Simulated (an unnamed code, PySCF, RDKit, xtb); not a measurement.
# Which structure has the formula C3H5KZn?, part 2 of 2

Task: start from the formula C3H5KZn, draw up candidate structures, narrow them down in stages, and characterise the one that lies lowest at 298.15 K.

xtb, the unnamed code and PySCF; isolated molecules.

## Step 12: Putting it together

Energies in kcal/mol from c805a; G adds the thermal terms to the CCSD(T)/def2-SVP + MP2/def2-TZVPP - MP2/def2-SVP energy. The columns left of the relaxed level are at the tight-binding geometries.

```csv
label,SMILES,spin,GFN2-xTB,HF/STO-3G,r2SCAN-D4/def2-SVP,PBE0-D3(BJ)/def2-SVP,HF/def2-SVP,MP2/def2-SVP,CCSD(T)/def2-SVP + MP2/def2-TZVPP - MP2/def2-SVP,G,share at equilibrium,T1
c805a,[CH]1[CH2][K][Zn][CH2]1 ‡,singlet,0.0,0.0,0.0,0.0,0.0,0.0,0.0,0.0,99.9 %,0.015
c890a,[CH3][CH][CH][Zn][K] ‡,singlet,12.2,-9.9,11.5,5.9,-2.7,3.3,4.3,4.5,0.1 %,0.012
c723a,C=[C](C)[Zn][K],singlet,11.8,-3.0,11.1,6.4,-1.3,3.6,5.0,5.0,< 0.1 %,0.013
c084a,C/C=[CH]\[Zn][K],singlet,12.7,-2.4,9.2,5.8,-2.0,3.4,4.7,5.1,< 0.1 %,0.013
```

‡ marks the bonded skeleton alone, with all bonds drawn single: no Lewis structure was assigned that passes a check against the bond lengths.

Lowest found: c805a, `[CH]1[CH2][K][Zn][CH2]1` ‡, a singlet of point group C1. Bond lengths: C1–C2 1.379 Å, C2–C3 1.421 Å, C1–K4 3.048 Å, C3–Zn5 2.201 Å, K4–Zn5 3.184 Å, C1–H6 1.097 Å, C2–H7 1.101 Å, C1–H8 1.095 Å, C3–H9 1.096 Å, C3–H10 1.100 Å. Some angles: C1–C2–C3 129.1°, C2–C1–K4 103.7°, C2–C3–Zn5 97.3°, C1–K4–Zn5 66.0°, C3–Zn5–K4 103.2°, C1–C2–H7 115.3°, C3–C2–H7 115.2°, C2–C1–H6 120.5°, C2–C1–H8 119.9°, K4–C1–H6 90.6°.

```xyz
10

C    -0.4741   -0.1465    3.1076
C     0.6372    0.6661    3.0346
C     1.1026    1.4516    1.9459
K     0.4593   -2.7616    1.8496
Zn    1.9996   -0.1871    0.7828
H    -1.2768   -0.0611    2.3641
H     1.3199    0.6077    3.8962
H    -0.7354   -0.6295    4.0550
H     1.8533    2.2173    2.1716
H     0.3562    1.7706    1.2040
```

‡ marks the bonded skeleton alone, with all bonds drawn single: no Lewis structure was assigned that passes a check against the bond lengths.

## Step 13: Density, orbitals and dipole (PBE0/def2-TZVPD)

input.yaml reads:

```yaml
crystal:
  periodic: [false, false, false]
  atoms:
    - symbol: C
      position_ang: [-0.474092, -0.146455, 3.107554]
    - symbol: C
      position_ang: [0.637245, 0.666083, 3.034592]
    - symbol: C
      position_ang: [1.102612, 1.451639, 1.945884]
    - symbol: K
      position_ang: [0.459339, -2.761554, 1.849554]
    - symbol: Zn
      position_ang: [1.999555, -0.187095, 0.782845]
    - symbol: H
      position_ang: [-1.276750, -0.061103, 2.364126]
    - symbol: H
      position_ang: [1.319922, 0.607686, 3.896196]
    - symbol: H
      position_ang: [-0.735400, -0.629505, 4.054954]
    - symbol: H
      position_ang: [1.853280, 2.217318, 2.171609]
    - symbol: H
      position_ang: [0.356155, 1.770616, 1.203956]
basis:
  gaussian:
    orbitals: def2-TZVPD
magnetization:
  spin_polarized: false
  initial_magnetization: 0
hamiltonian:
  xc: {name: PBE0}
output: {forces: true, orbitals: {seedname: orbitals}}
```

Run with:

```console
$ dft run input.yaml --threads 2 --pin off --max-ram 4350MiB --events-out events.jsonl --progress --plain --runs-dir runs
```

Standard output (excerpt; [...] marks lines left out):

```text
Warning: RAYON_NUM_THREADS=2 ignored (pool sized by the plan → 2); use --threads N
Functional definition: PBE0
  name "PBE0"
[...]
1689 factors; their error is unknown
[...]
mean field -67922.11997589 eV, -2496.0918698474 hartree, gradient 9.2e-6 eV, S^2 0.000000; 0 other end points of the search recorded, 0 dependent functions left out
[...]
reference -67922.12002922 eV, -2496.0918718072 hartree; 36, 36 occupied and 207, 207 virtual orbitals, 1689 factors
[...]
Atom 5 at    -1.276750    -0.061103     2.364126 Å, force     0.234746    -0.037140     0.213964 eV/Å
Atom 6 at     1.319922     0.607686     3.896196 Å, force    -0.193911     0.032777    -0.230757 eV/Å
Atom 7 at    -0.735400    -0.629505     4.054954 Å, force     0.091363     0.127323    -0.285000 eV/Å
Atom 8 at     1.853280     2.217318     2.171609 Å, force    -0.224016    -0.226648    -0.064502 eV/Å
Atom 9 at     0.356155     1.770616     1.203956 Å, force     0.213982    -0.081068     0.196734 eV/Å
Dipole moment:    -0.429423    -1.292989     0.279691 e Å
```

Run time: 16 s. Hardware: 2 threads of Arm Neoverse V1, shared host; peak memory 0.85 GiB.

## Step 14: Frequencies after a tight-binding relaxation (GFN2-xTB)

start.xyz reads:

```xyz
10
c805a
C     -0.474092    -0.146455     3.107554
C      0.637245     0.666083     3.034592
C      1.102612     1.451639     1.945884
K      0.459339    -2.761554     1.849554
Zn     1.999555    -0.187095     0.782845
H     -1.276750    -0.061103     2.364126
H      1.319922     0.607686     3.896196
H     -0.735400    -0.629505     4.054954
H      1.853280     2.217318     2.171609
H      0.356155     1.770616     1.203956
```

Run with:

```console
$ xtb start.xyz --gfn 2 --ohess tight
```

Standard output (excerpt; [...] marks lines left out):

```text
[...]
         ::                     SUMMARY                     ::
         :::::::::::::::::::::::::::::::::::::::::::::::::::::
         :: total energy              -9.685786750057 Eh    ::
         :: gradient norm              0.000125530126 Eh/a0 ::
         :: HOMO-LUMO gap              1.994271552145 eV    ::
         ::.................................................::
         :: SCC energy                -9.846043165495 Eh    ::
         :: -> isotropic ES            0.038441803184 Eh    ::
         :: -> anisotropic ES          0.003832738313 Eh    ::
         :: -> anisotropic XC          0.008124873278 Eh    ::
         :: -> dispersion             -0.006289765780 Eh    ::
         :: repulsion energy           0.160256415437 Eh    ::
         :: add. restraining           0.000000000000 Eh    ::
         :: total charge               0.000000000000 e     ::
         :::::::::::::::::::::::::::::::::::::::::::::::::::::
[...]
          | TOTAL ENERGY               -9.685786750052 Eh   |
          | TOTAL ENTHALPY             -9.611017277551 Eh   |
          | TOTAL FREE ENERGY          -9.653460535528 Eh   |
          | GRADIENT NORM               0.000125541661 Eh/α |
[...]
```

## Step 15: Electronic excitations (TD-B3LYP/def2-SVPD)

An in-house driver calls PySCF's response routines at TD-B3LYP/def2-SVPD; it has no typed input.

Standard output:

```text
coarse grid: 42576 points
cycle   1  E = -2496.1832202252  dE = -1.383e-01  |g| = 6.023e-01  |ddm| = 5.195e+00
cycle   2  E = -2495.8087782796  dE =  3.744e-01  |g| = 1.159e+00  |ddm| = 3.388e+00
cycle   3  E = -2496.2720000125  dE = -4.632e-01  |g| = 1.647e-01  |ddm| = 2.809e+00
cycle   4  E = -2496.2794973818  dE = -7.497e-03  |g| = 8.797e-02  |ddm| = 6.039e-01
cycle   5  E = -2496.2807388274  dE = -1.241e-03  |g| = 2.237e-02  |ddm| = 2.146e-01
cycle   6  E = -2496.2808391995  dE = -1.004e-04  |g| = 1.220e-02  |ddm| = 5.642e-02
cycle   7  E = -2496.2808840902  dE = -4.489e-05  |g| = 1.920e-03  |ddm| = 2.593e-02
cycle   8  E = -2496.2808853387  dE = -1.249e-06  |g| = 4.051e-04  |ddm| = 7.645e-03
final grid: 86200 points
cycle   9  E = -2496.2808730038  dE = -2.536e-07  |g| = 5.295e-04  |ddm| = 1.206e-02
cycle  10  E = -2496.2808728906  dE =  1.132e-07  |g| = 8.614e-04  |ddm| = 3.123e-03
cycle  11  E = -2496.2808730752  dE = -1.845e-07  |g| = 1.063e-04  |ddm| = 1.738e-03
cycle  12  E = -2496.2808730785  dE = -3.368e-09  |g| = 2.634e-05  |ddm| = 2.892e-04
cycle  13  E = -2496.2808730787  dE = -1.792e-10  |g| = 1.079e-05  |ddm| = 6.537e-05
converged SCF energy = -2496.2808730787

Static polarisability (au): isotropic 165.650, principal 121.768 154.624 220.557

Singlet excitations
state   eV       nm        f      main configurations
  1   2.0495    604.9   0.23014   H->L 0.99
  2   2.5524    485.8   0.14942   H->L+1 0.99
  3   2.9536    419.8   0.12721   H->L+2 0.94
  4   3.1549    393.0   0.00621   H->L+3 0.85, H->L+4 0.11
  5   3.3048    375.2   0.01164   H->L+4 0.64, H->L+5 0.24
  6   3.4227    362.2   0.03903   H->L+5 0.73, H->L+4 0.23
  7   3.5416    350.1   0.04009   H-1->L 0.85
  8   3.9267    315.7   0.02810   H->L+6 0.88

Triplet excitations (Tamm-Dancoff, eV): 1.5543 2.0689 2.5732
```

The roots found:

```csv
excited state,energy (eV),strength
1,2.050,0.2301
2,2.552,0.1494
3,2.954,0.1272
4,3.155,0.0062
5,3.305,0.0116
6,3.423,0.0390
7,3.542,0.0401
8,3.927,0.0281
```

## Step 16: NMR shieldings (GIAO PBE0/pcSseg-1)

An in-house driver calls PySCF's response routines at GIAO PBE0/pcSseg-1; it has no typed input.

Standard output:

```text
coarse grid: 42576 points
cycle   1  E = -2495.6691362122  dE = -1.575e-01  |g| = 8.739e-01  |ddm| = 2.791e+00
cycle   2  E = -2495.4365781198  dE =  2.326e-01  |g| = 1.482e+00  |ddm| = 1.957e+00
cycle   3  E = -2495.7702098397  dE = -3.336e-01  |g| = 7.537e-02  |ddm| = 1.524e+00
cycle   4  E = -2495.7712864246  dE = -1.077e-03  |g| = 5.462e-02  |ddm| = 1.934e-01
cycle   5  E = -2495.7719759262  dE = -6.895e-04  |g| = 1.305e-02  |ddm| = 6.536e-02
cycle   6  E = -2495.7720107514  dE = -3.483e-05  |g| = 3.808e-03  |ddm| = 1.622e-02
cycle   7  E = -2495.7720141962  dE = -3.445e-06  |g| = 1.878e-03  |ddm| = 6.196e-03
final grid: 86200 points
cycle   8  E = -2495.7720087860  dE =  1.205e-06  |g| = 3.020e-03  |ddm| = 5.996e-03
cycle   9  E = -2495.7720036110  dE =  5.175e-06  |g| = 5.283e-03  |ddm| = 9.154e-03
cycle  10  E = -2495.7720113638  dE = -7.753e-06  |g| = 5.119e-04  |ddm| = 5.921e-03
cycle  11  E = -2495.7720114028  dE = -3.904e-08  |g| = 3.877e-05  |ddm| = 3.617e-04
cycle  12  E = -2495.7720114030  dE = -1.310e-10  |g| = 2.774e-05  |ddm| = 6.074e-05
converged SCF energy = -2495.7720114030

GIAO shielding tensors (ppm)
atom      isotropic    diamagn.    paramagn.     s11        s22        s33       span
  0 C      122.342     253.412    -131.070     54.599    154.634    157.793    103.195
  1 C       30.081     253.295    -223.214    -71.057      0.560    160.740    231.798
  2 C      121.968     256.782    -134.814     65.828    133.900    166.175    100.347
  3 K     1187.487    1330.026    -142.540   1079.224   1210.812   1272.423    193.199
  4 Zn    1965.848    2522.772    -556.924   1539.097   1897.025   2461.423    922.326
  5 H       28.785      32.004      -3.219     23.037     27.030     36.288     13.251
  6 H       26.919      28.217      -1.298     22.695     28.477     29.585      6.890
  7 H       26.962      28.470      -1.508     21.500     27.709     31.676     10.176
  8 H       28.096      30.284      -2.188     23.617     27.818     32.852      9.234
  9 H       30.573      33.482      -2.909     25.068     28.845     37.806     12.738
```

Isotropic shieldings (absolute, not shifts):

```csv
atoms,shielding (ppm)
C1,122.3
C2,30.1
C3,122.0
K4,1187.5
Zn5,1965.8
H6,28.79
H7,26.92
H8,26.96
H9,28.10
H10,30.57
```

## Step 17: The cation at the same geometry (PBE0/def2-TZVPD)

input.yaml reads:

```yaml
crystal:
  periodic: [false, false, false]
  atoms:
    - {symbol: C, position_ang: [-0.474092, -0.146455, 3.107554]}
    - {symbol: C, position_ang: [0.637245, 0.666083, 3.034592]}
    - {symbol: C, position_ang: [1.102612, 1.451639, 1.945884]}
    - {symbol: K, position_ang: [0.459339, -2.761554, 1.849554]}
    - {symbol: Zn, position_ang: [1.999555, -0.187095, 0.782845]}
    - {symbol: H, position_ang: [-1.276750, -0.061103, 2.364126]}
    - {symbol: H, position_ang: [1.319922, 0.607686, 3.896196]}
    - {symbol: H, position_ang: [-0.735400, -0.629505, 4.054954]}
    - {symbol: H, position_ang: [1.853280, 2.217318, 2.171609]}
    - {symbol: H, position_ang: [0.356155, 1.770616, 1.203956]}
basis:
  gaussian:
    orbitals: def2-TZVPD
total_charge: 1
hamiltonian:
  xc: {name: PBE0}
magnetization:
  spin_polarized: true
  initial_magnetization: 1
```

Run with:

```console
$ dft run input.yaml --threads 2 --pin off --max-ram 4350MiB --events-out events.jsonl --progress --plain --runs-dir runs
```

Standard output (excerpt; [...] marks lines left out):

```text
Warning: RAYON_NUM_THREADS=2 ignored (pool sized by the plan → 2); use --threads N
[... 2 set-up lines as earlier in the session ...]
[...]
1689 factors; their error is unknown
[...]
mean field -67916.67692339 eV, -2495.8918413575 hartree, gradient 2.2e-5 eV, S^2 0.770144; 0 other end points of the search recorded, 0 dependent functions left out
reference -67916.67696845 eV, -2495.8918430136 hartree; 36, 35 occupied and 207, 208 virtual orbitals, 1689 factors
Total energy: -67916.67696845 eV, -2495.8918430136 hartree
```

Run time: 23 s. Hardware: 2 threads of Arm Neoverse V1, shared host; peak memory 1.1 GiB.

Difference from the parent: 5.44 eV.

## Step 18: The anion at the same geometry (PBE0/def2-TZVPD)

input.yaml, as its differences from that of step 17:

```diff
@@ -14,9 +14,6 @@
 basis:
-  gaussian:
-    orbitals: def2-TZVPD
-total_charge: 1
-hamiltonian:
-  xc: {name: PBE0}
-magnetization:
-  spin_polarized: true
-  initial_magnetization: 1
+  gaussian: {orbitals: def2-TZVPD}
+hamiltonian: {xc: pbe0}
+scf: {lower_state_search: off}
+total_charge: -1
+magnetization: {spin_polarized: true, initial_magnetization: 1}
```

Run with:

```console
$ dft run input.yaml --threads 2 --pin off --max-ram 4350MiB --events-out events.jsonl --progress --plain --runs-dir runs
```

Standard output (excerpt; [...] marks lines left out):

```text
Warning: RAYON_NUM_THREADS=2 ignored (pool sized by the plan → 2); use --threads N
[... 2 set-up lines as earlier in the session ...]
[...]
1689 factors; their error is unknown
[...]
mean field -67922.55503056 eV, -2496.1078578116 hartree, gradient 6.2e-6 eV, S^2 0.751501; 0 other end points of the search recorded, 0 dependent functions left out
reference -67922.55508379 eV, -2496.1078597679 hartree; 37, 36 occupied and 206, 207 virtual orbitals, 1689 factors
Total energy: -67922.55508379 eV, -2496.1078597679 hartree
Checks for a lower state left out: stability, starts, cluster_reference, orbital_swaps, neighbouring_geometries, increment
```

It took 16 s on 2 threads of Arm Neoverse V1, shared host; peak memory 0.92 GiB.

Parent less the species with the added electron: 0.44 eV.

## Step 19: The triplet at the same geometry (PBE0/def2-TZVPD)

input.yaml, as its differences from that of step 18:

```diff
@@ -14,6 +14,8 @@
 basis:
-  gaussian: {orbitals: def2-TZVPD}
-hamiltonian: {xc: pbe0}
-scf: {lower_state_search: off}
-total_charge: -1
-magnetization: {spin_polarized: true, initial_magnetization: 1}
+  gaussian:
+    orbitals: def2-TZVPD
+magnetization:
+  spin_polarized: true
+  initial_magnetization: 2
+hamiltonian:
+  xc: pbe0
```

Run with:

```console
$ dft run input.yaml --threads 2 --pin off --max-ram 4350MiB --events-out events.jsonl --progress --plain --runs-dir runs
```

Standard output (excerpt; [...] marks lines left out):

```text
Warning: RAYON_NUM_THREADS=2 ignored (pool sized by the plan → 2); use --threads N
[... 2 set-up lines as earlier in the session ...]
[...]
1689 factors; their error is unknown
[...]
mean field -67920.38941653 eV, -2496.0282729640 hartree, gradient 6.5e-6 eV, S^2 2.017290; 8 other end points of the search recorded, 0 dependent functions left out
reference -67920.38947822 eV, -2496.0282752309 hartree; 37, 35 occupied and 206, 208 virtual orbitals, 1689 factors
Total energy: -67920.38947822 eV, -2496.0282752309 hartree
```

Wall time 85 s (2 threads of Arm Neoverse V1, shared host); peak memory 1.5 GiB.

It lies 1.73 eV above the singlet.

## Step 20: Results

The summary covers parts 1 to 2.

| quantity | value |
| --- | --- |
| lowest structure found | [CH]1[CH2][K][Zn][CH2]1 ‡, singlet, C1 |
| next finalist | [CH3][CH][CH][Zn][K] ‡, singlet, 4.5 kcal/mol higher in G |
| share at equilibrium, among the finalists | 99.9 % |
| funnel | 190 starts, 124 minima at GFN2-xTB, 17 screening runs, 6 relaxed, 4 ranked |
| harmonic wavenumbers, lowest and highest (PBE0-D3(BJ)/def2-SVP) | 60 and 3226 cm⁻¹ |
| rotational constants, same geometry | 0.0856, 0.05331, 0.03397 cm⁻¹ |
| dipole moment (PBE0/def2-TZVPD) | 6.68 D |
| HOMO energy (PBE0/def2-TZVPD) | -3.93 eV |
| LUMO energy (PBE0/def2-TZVPD) | -1.22 eV |
| HOMO–LUMO gap (PBE0/def2-TZVPD) | 2.71 eV |
| lowest excitation (TD-B3LYP/def2-SVPD) | 2.05 eV (f = 0.230) |
| lowest triplet excitation, same level, Tamm-Dancoff | 1.55 eV |
| vertical ionisation energy | 5.44 eV |
| vertical electron affinity | 0.44 eV |
| vertical triplet less singlet | +1.73 eV |

In words: The lowest structure found is `[CH]1[CH2][K][Zn][CH2]1` ‡. Among the finalists first place is clear (4.5 kcal/mol); structures outside the list aren't covered. GFN2-xTB, r2SCAN-D4/def2-SVP, PBE0-D3(BJ)/def2-SVP and MP2/def2-SVP already put its bonding pattern lowest among the structures in one piece; HF/STO-3G favours the singlet [K][Zn][CH]1CC1 (c545a, not a finalist); HF/def2-SVP favours the singlet [CH3][CH][CH][Zn][K] ‡. 2 minima inside the window were never screened. The search is not exhaustive (a finite list of starts, one conformer a finalist), so a lower isomer can't be ruled out. Patterns outside the rules of the enumeration were met only by chance. Bonds to the alkali or alkaline-earth atom are largely ionic, and its place along soft bends is ill-defined.

‡ marks the bonded skeleton alone, with all bonds drawn single: no Lewis structure was assigned that passes a check against the bond lengths.
